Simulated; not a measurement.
# H started in the widest void in zincblende SiGe, 65 atoms, charge −1, part 2 of 2

PAW. Earlier steps stand in the parts before.

### 4 Nudged elastic band for the jump

in.yaml

```yaml
crystal:
  lattice:
    - [11.079496, 0.000000, 0.000000]
    - [0.000000, 11.079496, 0.000000]
    - [0.000000, 0.000000, 11.079496]
  atoms:
    - { symbol: Si, position: [0.000237, 0.999609, 0.998102] }
    - { symbol: Si, position: [0.997913, 0.997530, 0.498303] }
    - { symbol: Si, position: [0.998024, 0.497172, 0.997632] }
    - { symbol: Si, position: [0.999009, 0.497436, 0.496458] }
    - { symbol: Si, position: [0.497635, 0.997599, 0.997624] }
    - { symbol: Si, position: [0.497895, 0.998607, 0.496379] }
    - { symbol: Si, position: [0.519632, 0.519217, 0.973738] }
    - { symbol: Si, position: [0.498021, 0.497559, 0.496943] }
    - { symbol: Si, position: [0.253798, 0.253343, 0.002659] }
    - { symbol: Si, position: [0.248128, 0.247695, 0.497987] }
    - { symbol: Si, position: [0.243364, 0.747960, 0.999325] }
    - { symbol: Si, position: [0.249170, 0.748966, 0.499457] }
    - { symbol: Si, position: [0.748484, 0.242812, 0.999263] }
    - { symbol: Si, position: [0.749431, 0.248791, 0.499551] }
    - { symbol: Si, position: [0.749084, 0.748687, 0.000218] }
    - { symbol: Si, position: [0.746873, 0.746403, 0.497785] }
    - { symbol: Si, position: [0.248141, 0.998029, 0.247896] }
    - { symbol: Si, position: [0.248607, 0.997600, 0.747801] }
    - { symbol: Si, position: [0.251123, 0.494867, 0.244652] }
    - { symbol: Si, position: [0.245289, 0.496924, 0.747138] }
    - { symbol: Si, position: [0.748504, 0.997296, 0.248604] }
    - { symbol: Si, position: [0.747218, 0.996889, 0.748248] }
    - { symbol: Si, position: [0.747552, 0.496088, 0.249398] }
    - { symbol: Si, position: [0.745447, 0.498411, 0.750577] }
    - { symbol: Si, position: [0.998485, 0.247684, 0.247887] }
    - { symbol: Si, position: [0.997949, 0.248243, 0.747826] }
    - { symbol: Si, position: [0.997735, 0.748095, 0.248562] }
    - { symbol: Si, position: [0.997313, 0.746723, 0.748253] }
    - { symbol: Si, position: [0.495318, 0.250703, 0.244603] }
    - { symbol: Si, position: [0.497344, 0.244824, 0.747128] }
    - { symbol: Si, position: [0.496535, 0.747076, 0.249376] }
    - { symbol: Si, position: [0.498675, 0.745362, 0.750271] }
    - { symbol: Ge, position: [0.125905, 0.125438, 0.122337] }
    - { symbol: Ge, position: [0.123118, 0.122778, 0.623501] }
    - { symbol: Ge, position: [0.121897, 0.621329, 0.125299] }
    - { symbol: Ge, position: [0.122519, 0.623280, 0.621945] }
    - { symbol: Ge, position: [0.621802, 0.121460, 0.125290] }
    - { symbol: Ge, position: [0.623698, 0.122064, 0.621943] }
    - { symbol: Ge, position: [0.625455, 0.624992, 0.127809] }
    - { symbol: Ge, position: [0.622227, 0.621874, 0.623487] }
    - { symbol: Ge, position: [0.387230, 0.386835, 0.113788] }
    - { symbol: Ge, position: [0.373483, 0.373044, 0.623405] }
    - { symbol: Ge, position: [0.372443, 0.872034, 0.122556] }
    - { symbol: Ge, position: [0.376392, 0.873971, 0.624017] }
    - { symbol: Ge, position: [0.872450, 0.371957, 0.122550] }
    - { symbol: Ge, position: [0.874243, 0.376165, 0.624205] }
    - { symbol: Ge, position: [0.874807, 0.874400, 0.122492] }
    - { symbol: Ge, position: [0.872402, 0.871943, 0.622857] }
    - { symbol: Ge, position: [0.373715, 0.124249, 0.371744] }
    - { symbol: Ge, position: [0.371378, 0.123541, 0.874646] }
    - { symbol: Ge, position: [0.370922, 0.622212, 0.373331] }
    - { symbol: Ge, position: [0.364997, 0.626146, 0.871090] }
    - { symbol: Ge, position: [0.873108, 0.123238, 0.373645] }
    - { symbol: Ge, position: [0.874056, 0.121474, 0.872753] }
    - { symbol: Ge, position: [0.872952, 0.622580, 0.372894] }
    - { symbol: Ge, position: [0.872428, 0.622693, 0.874264] }
    - { symbol: Ge, position: [0.124639, 0.373274, 0.371785] }
    - { symbol: Ge, position: [0.123992, 0.370943, 0.874658] }
    - { symbol: Ge, position: [0.123608, 0.872716, 0.373636] }
    - { symbol: Ge, position: [0.122068, 0.873448, 0.872692] }
    - { symbol: Ge, position: [0.622663, 0.370455, 0.373332] }
    - { symbol: Ge, position: [0.626458, 0.364419, 0.871245] }
    - { symbol: Ge, position: [0.623018, 0.872453, 0.372895] }
    - { symbol: Ge, position: [0.623110, 0.872002, 0.874195] }
    - { symbol: H, position: [0.602002, 0.601281, 0.874858] }
  symmetry: { detect: false }
kpoints:
  mp_grid: { grid: [1, 1, 1], shift: [0.25, 0.25, 0.25] }
hamiltonian:
  xc: pbesol
total_charge: -1
scf:
  occupations: { method: fermi_dirac, width: 0.01 }
neb:
  images: 5
  f_tol: 0.06
  max_iterations: 90
  relax_end_points: true
  final_atoms:
    - { symbol: Si, position: [0.000237, 0.999609, 0.998102] }
    - { symbol: Si, position: [0.997913, 0.997530, 0.498303] }
    - { symbol: Si, position: [0.998024, 0.497172, 0.997632] }
    - { symbol: Si, position: [0.999009, 0.497436, 0.496458] }
    - { symbol: Si, position: [0.497635, 0.997599, 0.997624] }
    - { symbol: Si, position: [0.497895, 0.998607, 0.496379] }
    - { symbol: Si, position: [0.519632, 0.519217, 0.973738] }
    - { symbol: Si, position: [0.498021, 0.497559, 0.496943] }
    - { symbol: Si, position: [0.253798, 0.253343, 0.002659] }
    - { symbol: Si, position: [0.248128, 0.247695, 0.497987] }
    - { symbol: Si, position: [0.243364, 0.747960, 0.999325] }
    - { symbol: Si, position: [0.249170, 0.748966, 0.499457] }
    - { symbol: Si, position: [0.748484, 0.242812, 0.999263] }
    - { symbol: Si, position: [0.749431, 0.248791, 0.499551] }
    - { symbol: Si, position: [0.749084, 0.748687, 0.000218] }
    - { symbol: Si, position: [0.746873, 0.746403, 0.497785] }
    - { symbol: Si, position: [0.248141, 0.998029, 0.247896] }
    - { symbol: Si, position: [0.248607, 0.997600, 0.747801] }
    - { symbol: Si, position: [0.251123, 0.494867, 0.244652] }
    - { symbol: Si, position: [0.245289, 0.496924, 0.747138] }
    - { symbol: Si, position: [0.748504, 0.997296, 0.248604] }
    - { symbol: Si, position: [0.747218, 0.996889, 0.748248] }
    - { symbol: Si, position: [0.747552, 0.496088, 0.249398] }
    - { symbol: Si, position: [0.745447, 0.498411, 0.750577] }
    - { symbol: Si, position: [0.998485, 0.247684, 0.247887] }
    - { symbol: Si, position: [0.997949, 0.248243, 0.747826] }
    - { symbol: Si, position: [0.997735, 0.748095, 0.248562] }
    - { symbol: Si, position: [0.997313, 0.746723, 0.748253] }
    - { symbol: Si, position: [0.495318, 0.250703, 0.244603] }
    - { symbol: Si, position: [0.497344, 0.244824, 0.747128] }
    - { symbol: Si, position: [0.496535, 0.747076, 0.249376] }
    - { symbol: Si, position: [0.498675, 0.745362, 0.750271] }
    - { symbol: Ge, position: [0.125905, 0.125438, 0.122337] }
    - { symbol: Ge, position: [0.123118, 0.122778, 0.623501] }
    - { symbol: Ge, position: [0.121897, 0.621329, 0.125299] }
    - { symbol: Ge, position: [0.122519, 0.623280, 0.621945] }
    - { symbol: Ge, position: [0.621802, 0.121460, 0.125290] }
    - { symbol: Ge, position: [0.623698, 0.122064, 0.621943] }
    - { symbol: Ge, position: [0.625455, 0.624992, 0.127809] }
    - { symbol: Ge, position: [0.622227, 0.621874, 0.623487] }
    - { symbol: Ge, position: [0.387230, 0.386835, 0.113788] }
    - { symbol: Ge, position: [0.373483, 0.373044, 0.623405] }
    - { symbol: Ge, position: [0.372443, 0.872034, 0.122556] }
    - { symbol: Ge, position: [0.376392, 0.873971, 0.624017] }
    - { symbol: Ge, position: [0.872450, 0.371957, 0.122550] }
    - { symbol: Ge, position: [0.874243, 0.376165, 0.624205] }
    - { symbol: Ge, position: [0.874807, 0.874400, 0.122492] }
    - { symbol: Ge, position: [0.872402, 0.871943, 0.622857] }
    - { symbol: Ge, position: [0.373715, 0.124249, 0.371744] }
    - { symbol: Ge, position: [0.371378, 0.123541, 0.874646] }
    - { symbol: Ge, position: [0.370922, 0.622212, 0.373331] }
    - { symbol: Ge, position: [0.364997, 0.626146, 0.871090] }
    - { symbol: Ge, position: [0.873108, 0.123238, 0.373645] }
    - { symbol: Ge, position: [0.874056, 0.121474, 0.872753] }
    - { symbol: Ge, position: [0.872952, 0.622580, 0.372894] }
    - { symbol: Ge, position: [0.872428, 0.622693, 0.874264] }
    - { symbol: Ge, position: [0.124639, 0.373274, 0.371785] }
    - { symbol: Ge, position: [0.123992, 0.370943, 0.874658] }
    - { symbol: Ge, position: [0.123608, 0.872716, 0.373636] }
    - { symbol: Ge, position: [0.122068, 0.873448, 0.872692] }
    - { symbol: Ge, position: [0.622663, 0.370455, 0.373332] }
    - { symbol: Ge, position: [0.626458, 0.364419, 0.871245] }
    - { symbol: Ge, position: [0.623018, 0.872453, 0.372895] }
    - { symbol: Ge, position: [0.623110, 0.872002, 0.874195] }
    - { symbol: H, position: [0.727002, 0.476281, 0.999858] }
```

Run with:

```
> dft run in.yaml --threads 8 --pin off --max-ram 118750MiB --runs-dir r --events-out ev --progress --plain --backend cuda --devices 0,
```

The log of this run was not kept. Its report gave:

```csv
item,value
plane waves,26745
k points,1
bands,354
electrons,578
SCF iterations of the last step,3
free energy (eV),-156004.7533
E at zero smearing (eV),-156004.7533
Fermi energy (eV),7.838
largest force (eV/Å),0.001 on atom 15
```

It took 70 s on 1 × NVIDIA GB300 Max-Q with 8 threads of Arm Neoverse-V2, shared host; peak host memory 2.8 GiB.

The converged band, image by image:

```csv
image,path (Å),energy (eV),H65: x,y,z (Å)
0,0.00,0.000,6.670,6.662,9.693
1,1.21,0.181,6.842,7.347,9.655
2,2.42,0.109,7.356,6.816,10.121
3,3.63,0.706,8.101,6.351,10.866
4,4.48,0.478,8.671,6.378,11.435
5,5.33,0.087,9.185,6.694,11.951
6,6.17,0.000,9.419,6.644,12.441
```

At the highest image the nearest atoms to H65 are Si15 at 1.65 Å, Ge39 at 2.29 Å, Ge56 at 2.29 Å, Ge62 at 2.70 Å, Si7 at 2.72 Å.

The barrier read from these images is 0.71 eV, at the single k point (¼, ¼, ¼) in a cell of 65 atoms; the order of the top was left open.

### 5 Single point with HSE06

in.yaml

```yaml
crystal:
  lattice:
    - [11.079496, 0.000000, 0.000000]
    - [0.000000, 11.079496, 0.000000]
    - [0.000000, 0.000000, 11.079496]
  atoms:
    - { symbol: Si, position: [0.995158, 0.993657, 0.996585] }
    - { symbol: Si, position: [0.998117, 0.999816, 0.493651] }
    - { symbol: Si, position: [0.998674, 0.499871, 0.991609] }
    - { symbol: Si, position: [0.997629, 0.497711, 0.496048] }
    - { symbol: Si, position: [0.500443, 0.992144, 0.997929] }
    - { symbol: Si, position: [0.497691, 0.999999, 0.499797] }
    - { symbol: Si, position: [0.497778, 0.501245, 0.003190] }
    - { symbol: Si, position: [0.498377, 0.496726, 0.497940] }
    - { symbol: Si, position: [0.248740, 0.244908, 0.997535] }
    - { symbol: Si, position: [0.247584, 0.249015, 0.497089] }
    - { symbol: Si, position: [0.247338, 0.748356, 0.997181] }
    - { symbol: Si, position: [0.246909, 0.747323, 0.496413] }
    - { symbol: Si, position: [0.747365, 0.248013, 0.996869] }
    - { symbol: Si, position: [0.748030, 0.244909, 0.498246] }
    - { symbol: Si, position: [0.744763, 0.720794, 0.994269] }
    - { symbol: Si, position: [0.747675, 0.748356, 0.496843] }
    - { symbol: Si, position: [0.244151, 0.999815, 0.247620] }
    - { symbol: Si, position: [0.250297, 0.999997, 0.747193] }
    - { symbol: Si, position: [0.246548, 0.497711, 0.247131] }
    - { symbol: Si, position: [0.248439, 0.496724, 0.747880] }
    - { symbol: Si, position: [0.747084, 0.993655, 0.244661] }
    - { symbol: Si, position: [0.748428, 0.992144, 0.749944] }
    - { symbol: Si, position: [0.742110, 0.499868, 0.248176] }
    - { symbol: Si, position: [0.753690, 0.501245, 0.747281] }
    - { symbol: Si, position: [0.993513, 0.252026, 0.243017] }
    - { symbol: Si, position: [0.997248, 0.247014, 0.746598] }
    - { symbol: Si, position: [0.995147, 0.747725, 0.244650] }
    - { symbol: Si, position: [0.009417, 0.753130, 0.735286] }
    - { symbol: Si, position: [0.497096, 0.247014, 0.246751] }
    - { symbol: Si, position: [0.501683, 0.251275, 0.751186] }
    - { symbol: Si, position: [0.485784, 0.753130, 0.258918] }
    - { symbol: Si, position: [0.496715, 0.746408, 0.746218] }
    - { symbol: Ge, position: [0.118461, 0.123024, 0.121171] }
    - { symbol: Ge, position: [0.123137, 0.123016, 0.621489] }
    - { symbol: Ge, position: [0.122056, 0.622747, 0.121202] }
    - { symbol: Ge, position: [0.127065, 0.621206, 0.618637] }
    - { symbol: Ge, position: [0.622795, 0.121673, 0.121883] }
    - { symbol: Ge, position: [0.623862, 0.121995, 0.627130] }
    - { symbol: Ge, position: [0.609938, 0.631846, 0.137280] }
    - { symbol: Ge, position: [0.624245, 0.622501, 0.622195] }
    - { symbol: Ge, position: [0.371809, 0.372891, 0.122604] }
    - { symbol: Ge, position: [0.374153, 0.372004, 0.623653] }
    - { symbol: Ge, position: [0.369163, 0.874862, 0.124306] }
    - { symbol: Ge, position: [0.372222, 0.872647, 0.621722] }
    - { symbol: Ge, position: [0.868527, 0.380274, 0.118026] }
    - { symbol: Ge, position: [0.873104, 0.372891, 0.621309] }
    - { symbol: Ge, position: [0.865412, 0.863701, 0.114913] }
    - { symbol: Ge, position: [0.874805, 0.874862, 0.618664] }
    - { symbol: Ge, position: [0.371984, 0.123019, 0.372640] }
    - { symbol: Ge, position: [0.377626, 0.121996, 0.873366] }
    - { symbol: Ge, position: [0.369134, 0.621210, 0.376567] }
    - { symbol: Ge, position: [0.372689, 0.622503, 0.873748] }
    - { symbol: Ge, position: [0.871666, 0.123026, 0.367965] }
    - { symbol: Ge, position: [0.872378, 0.121676, 0.872297] }
    - { symbol: Ge, position: [0.871698, 0.622749, 0.371560] }
    - { symbol: Ge, position: [0.887774, 0.631852, 0.859442] }
    - { symbol: Ge, position: [0.121488, 0.372595, 0.370989] }
    - { symbol: Ge, position: [0.124029, 0.370265, 0.872270] }
    - { symbol: Ge, position: [0.121277, 0.871380, 0.370779] }
    - { symbol: Ge, position: [0.125500, 0.875455, 0.871205] }
    - { symbol: Ge, position: [0.622768, 0.370266, 0.373531] }
    - { symbol: Ge, position: [0.626218, 0.380237, 0.875719] }
    - { symbol: Ge, position: [0.621702, 0.875455, 0.375002] }
    - { symbol: Ge, position: [0.626105, 0.861593, 0.875606] }
    - { symbol: H, position: [0.731207, 0.573241, 0.980716] }
  symmetry: { detect: false }
kpoints:
  mp_grid: { grid: [1, 1, 1], shift: [0.25, 0.25, 0.25] }
hamiltonian:
  xc: hse06
total_charge: -1
scf:
  occupations: { method: fermi_dirac, width: 0.01 }
output:
  forces: true
  eigenvalues: true
  populations: true
  charged_corrections: { epsilon: 14 }
  eigenstates: { kpoints: [[0.25, 0.25, 0.25]], e_range: [-6.0, 6.0], localisation: true }
```

Run with:

```
> dft run in.yaml --threads 8 --pin off --max-ram 118750MiB --runs-dir r --events-out ev --progress --plain --backend cuda --devices 0,
```

The log of this run was not kept. Its report gave:

```csv
item,value
plane waves,26745
k points,1
bands,354
electrons,578
SCF iterations,23
outer exchange loops,2
free energy (eV),-157833.6481
E at zero smearing (eV),-157833.6481
Fermi energy (eV),8.017
largest force (eV/Å),0.204 on atom 15
monopole term (eV),0.132
```

Run time: 34 s. Hardware: 1 × NVIDIA GB300 Max-Q with 8 threads of Arm Neoverse-V2, shared host; peak host memory 4.5 GiB.

Spacing of the frontier levels at the single k point (¼, ¼, ¼): 1.19 eV (7.424 to 8.611 eV).

Frontier states and how far they spread:

```csv
level (eV),spin,filling,atoms sharing it,main element,its share,largest atom
0.00,both,2.00,16.8,Ge,0.47,H65 (0.14)
1.19,both,0.00,63.2,Si,0.54,–
1.21,both,0.00,62.5,Si,0.55,–
1.32,both,0.00,52.9,Si,0.55,–
1.49,both,0.00,52.1,Si,0.54,–
1.63,both,0.00,63.8,Si,0.54,–
1.66,both,0.00,63.4,Si,0.55,–
```

### 6 Outcome

The summary covers parts 1 to 2.

| level | time | top filled to lowest empty (eV) |
| --- | --- | --- |
| PBEsol, relaxation | 28 s (GPU) | 0.98 |
| HSE06 | 33 s (GPU) | 1.61 |
| HSE06, at the band's top | 34 s (GPU) | 1.19 |

| quantity | value |
| --- | --- |
| relaxation | 23 recorded steps, 1.08 eV gained |
| largest shift | 2.12 Å (H65) |
| barrier forwards, backwards | 0.71, 0.71 eV |
| jump | H by 3.89 Å |
| band iterations | 10 |
| top less start by HSE06 | 0.80 eV |

Relaxation gains 1.08 eV, with shifts up to 2.12 Å (H65). The PBEsol barrier is 0.71 eV forwards and 0.71 eV back, about 27 times kT at 300 K, without charge corrections. The cell's size and k points aren't converged for it. The program's check left the order of the top open. On the same two geometries HSE06 gives 0.80 eV. At the same k points, PBEsol gives a spacing 0.63 eV smaller than the 1.61 eV of HSE06. In a defect cell this spacing can involve defect levels, so it need not be the gap. No spin–orbit coupling is included; with elements this heavy it would shift the edges.
